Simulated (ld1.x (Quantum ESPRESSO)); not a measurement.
# Pseudopotential generation for Br: TM, PW91

Task: generate the file, and judge it by its errors in other configurations, its logarithmic derivatives, its ghosts and its cutoff.

Program: ld1.x (Quantum ESPRESSO) 7.5. Reference atom: PW91, scalar-relativistic, spherical and spin-unpolarised. All values are calculated.

## Step 1: Settings

The settings as typed:

```
element                        : bromine (Br, Z = 35)
type                           : norm-conserving Troullier–Martins (Kleinman–Bylander form)
frozen core                    : [Ne]
valence charge                 : 25
reference configuration        : 3s2 3p6 3d10 4s2 4p5
partial waves                  : 3s (bound): rc 0.85 bohr; 3p (bound): rc 0.65 bohr; 3d (bound): rc 0.85 bohr
occupied shells without a wave : 4p, 4s
local potential                : all-electron potential smoothed inside 0.55 bohr (lloc = -1)
core correction                : not asked for
```

The outer shells as boxes (Hund's rule for the drawing; the calculation is spin-unpolarised):

```
[Ne] core
3s [↑↓]
3p [↑↓][↑↓][↑↓]
3d [↑↓][↑↓][↑↓][↑↓][↑↓]
4s [↑↓]
4p [↑↓][↑↓][↑ ]
```

## Step 2: Generating the potential

Br.in

```
 &input
   title='Br', zed=35., rel=1, dft='PW91', iswitch=3,
   config='[Ar] 3d10 4s2 4p5',
   nld=3, rlderiv=0.95, eminld=-19.0, emaxld=5.0, deld=0.04
 /
 &inputp
   pseudotype=2, tm=.true., lloc=-1, rcloc=0.55,
   nlcc=.false.,
   file_pseudopw='Br.UPF', file_wfcaegen='ae.wfc', file_wfcncgen='nc.wfc', file_beta='beta', file_chi='chi'
 /
3
3S  1  0   2.00   0.00  0.85  0.85  0.0
3P  2  1   6.00   0.00  0.65  0.65  0.0
3D  3  2  10.00   0.00  0.85  0.85  0.0
 &test
   configts(1)='3s2 3p6 3d10 4s2 4p5'
 /
```

Launch:

```
ld1.x < Br.in > Br.out
```

Output in Br.out (without the banner and most projector matrices):

```text
     Program LD1 v.7.5
     --------------------------- All-electron run ----------------------------

     Br
     scalar relativistic calculation

     atomic number is 35.00
     dft =PW91   lsd =0 sic =0 latt =0  beta=0.20 tr2=1.0E-14
     Exchange-correlation= PW91
                           (   1   4   2   2   0   0   0)
     mesh =1213 r(mesh) =  98.95369 a.u. xmin = -7.00 dx = 0.01250
     1 Ry =  13.60569312 eV, c = 137.03599908

     n l     nl                  e(Ry)          e(Ha)          e(eV)
     1 0     1S 1( 2.00)      -979.0345      -489.5173    -13320.4430
     2 0     2S 1( 2.00)      -127.4065       -63.7033     -1733.4539
     2 1     2P 1( 6.00)      -112.3895       -56.1947     -1529.1364
     3 0     3S 1( 2.00)       -17.4982        -8.7491      -238.0748
     3 1     3P 1( 6.00)       -12.7565        -6.3782      -173.5607
     3 2     3D 1(10.00)        -4.9115        -2.4558       -66.8246
     4 0     4S 1( 2.00)        -1.4852        -0.7426       -20.2074
     4 1     4P 1( 5.00)        -0.5814        -0.2907        -7.9106

     final scf error:  1.7E-15 reached in  30 iterations

     Etot =   -5213.912872 Ry,   -2606.956436 Ha,  -70938.898505 eV

     Ekin =    5326.639095 Ry,    2663.319547 Ha,   72472.616903 eV
     Encl =  -12571.139896 Ry,   -6285.569948 Ha, -171039.071631 eV
     Eh   =    2215.874607 Ry,    1107.937304 Ha,   30148.509904 eV
     Exc  =    -185.286678 Ry,     -92.643339 Ha,   -2520.953681 eV

     normalization and overlap integrals

     s(1S/1S) =  1.000000  <r> =   0.0427  <r2> =    0.0025  r(max) =   0.0279
     s(2S/2S) =  1.000000  <r> =   0.1895  <r2> =    0.0424  r(max) =   0.1584
     s(2P/2P) =  1.000000  <r> =   0.1654  <r2> =    0.0335  r(max) =   0.1280
     s(3S/3S) =  1.000000  <r> =   0.5515  <r2> =    0.3499  r(max) =   0.4817
     s(3P/3P) =  1.000000  <r> =   0.5641  <r2> =    0.3729  r(max) =   0.4817
     s(3D/3D) =  1.000000  <r> =   0.5904  <r2> =    0.4327  r(max) =   0.4305
     s(4S/4S) =  1.000000  <r> =   1.6731  <r2> =    3.2146  r(max) =   1.4115
     s(4P/4P) =  1.000000  <r> =   2.1043  <r2> =    5.2342  r(max) =   1.6606

     ------------------------ End of All-electron run ------------------------

     --------------------- Generating NC pseudopotential ---------------------

      Generating local potential from pseudized AE potential:
      Matching radius rcloc =   0.5500

      Local pseudo, rcloc= 0.546 Estimated cut-off energy=    81.41 Ry

      Wfc   3S  rcut= 0.856  Using Troullier-Martins method

      Wfc   3P  rcut= 0.650  Using Troullier-Martins method

      Wfc   3D  rcut= 0.856  Using Troullier-Martins method

     ------------------- End of pseudopotential generation -------------------

     [... the all-electron block is printed once more ...]


     Computing logarithmic derivative in   0.95211
     Message from routine run_pseudo:
     Warning: convergence not achieved
     Computing logarithmic derivative in   0.95211
     Computing the partial wave expansion
     R is outside the sphere for l=    0 j= 0.00
     R is outside the sphere for l=    1 j= 0.00
     R is outside the sphere for l=    2 j= 0.00

     ---------------------- Testing the pseudopotential ----------------------

     Br
     scalar relativistic calculation

     atomic number is 35.00   valence charge is 25.00
     dft =PW91   lsd =0 sic =0 latt =0  beta=0.20 tr2=1.0E-14
     mesh =1213 r(mesh) =  98.95369 xmin = -7.00 dx = 0.01250

     n l     nl             e AE (Ry)        e PS (Ry)    De AE-PS (Ry)
     1 0     3S   1( 2.00)      -17.49817      -17.49817        0.00000
     2 1     3P   1( 6.00)      -12.75647      -12.75694        0.00047
     3 2     3D   1(10.00)       -4.91152       -4.91159        0.00007
     2 0     4S   1( 2.00)       -1.48522       -1.80174        0.31652  !
     3 1     4P   1( 5.00)       -0.58142       -0.58868        0.00725  !

     eps = 1.7E-13  iter =201

     Etot =   -5213.912872 Ry,   -2606.956436 Ha,  -70938.898505 eV
     Etotps =  -837.996418 Ry,    -418.998209 Ha,  -11401.522102 eV

     Ekin =     504.916280 Ry,     252.458140 Ha,    6869.735963 eV
     Encl =   -2004.484873 Ry,   -1002.242436 Ha,  -27272.406047 eV
     Ehrt =     689.879024 Ry,     344.939512 Ha,    9386.282296 eV
     Ecxc =     -62.521580 Ry,     -31.260790 Ha,    -850.649429 eV
     Epseu=      34.214730 Ry,      17.107365 Ha,     465.515115 eV

     ---------------------- End of pseudopotential test ----------------------
```

Run time: 4.3 s. Hardware: 1 thread, shared host. (Generation and the later configuration tests together.)

All-electron and pseudo partial waves u(r) = r·R(r), from the program's wave files:

| r (bohr) | 3s AE | 3s PS |
| --- | --- | --- |
| 0.042 | 0.2472 | 0.1610 |
| 0.085 | -0.5209 | 0.3244 |
| 0.128 | -0.8214 | 0.4850 |
| 0.170 | -0.6444 | 0.6379 |
| 0.212 | -0.2216 | 0.7851 |
| 0.255 | 0.2762 | 0.9278 |
| 0.298 | 0.7259 | 1.0595 |
| 0.340 | 1.0698 | 1.1739 |
| 0.382 | 1.3078 | 1.2698 |
| 0.425 | 1.4507 | 1.3437 |
| 0.467 | 1.5083 | 1.3875 |
| 0.510 | 1.5032 | 1.3998 |
| 0.552 | 1.4533 | 1.3792 |
| 0.595 | 1.3713 | 1.3269 |
| 0.638 | 1.2705 | 1.2484 |
| 0.680 | 1.1630 | 1.1540 |
| 0.722 | 1.0527 | 1.0501 |
| 0.765 | 0.9416 | 0.9412 |
| 0.807 | 0.8381 | 0.8380 |
| 0.850 | 0.7389 | 0.7389 |
| 0.892 | 0.6498 | 0.6498 |
| 0.935 | 0.5669 | 0.5669 |
| 0.977 | 0.4942 | 0.4942 |
| 1.020 | 0.4278 | 0.4278 |
| 1.062 | 0.3705 | 0.3705 |
| 1.105 | 0.3189 | 0.3189 |

(Continued in part 2 of 2.)
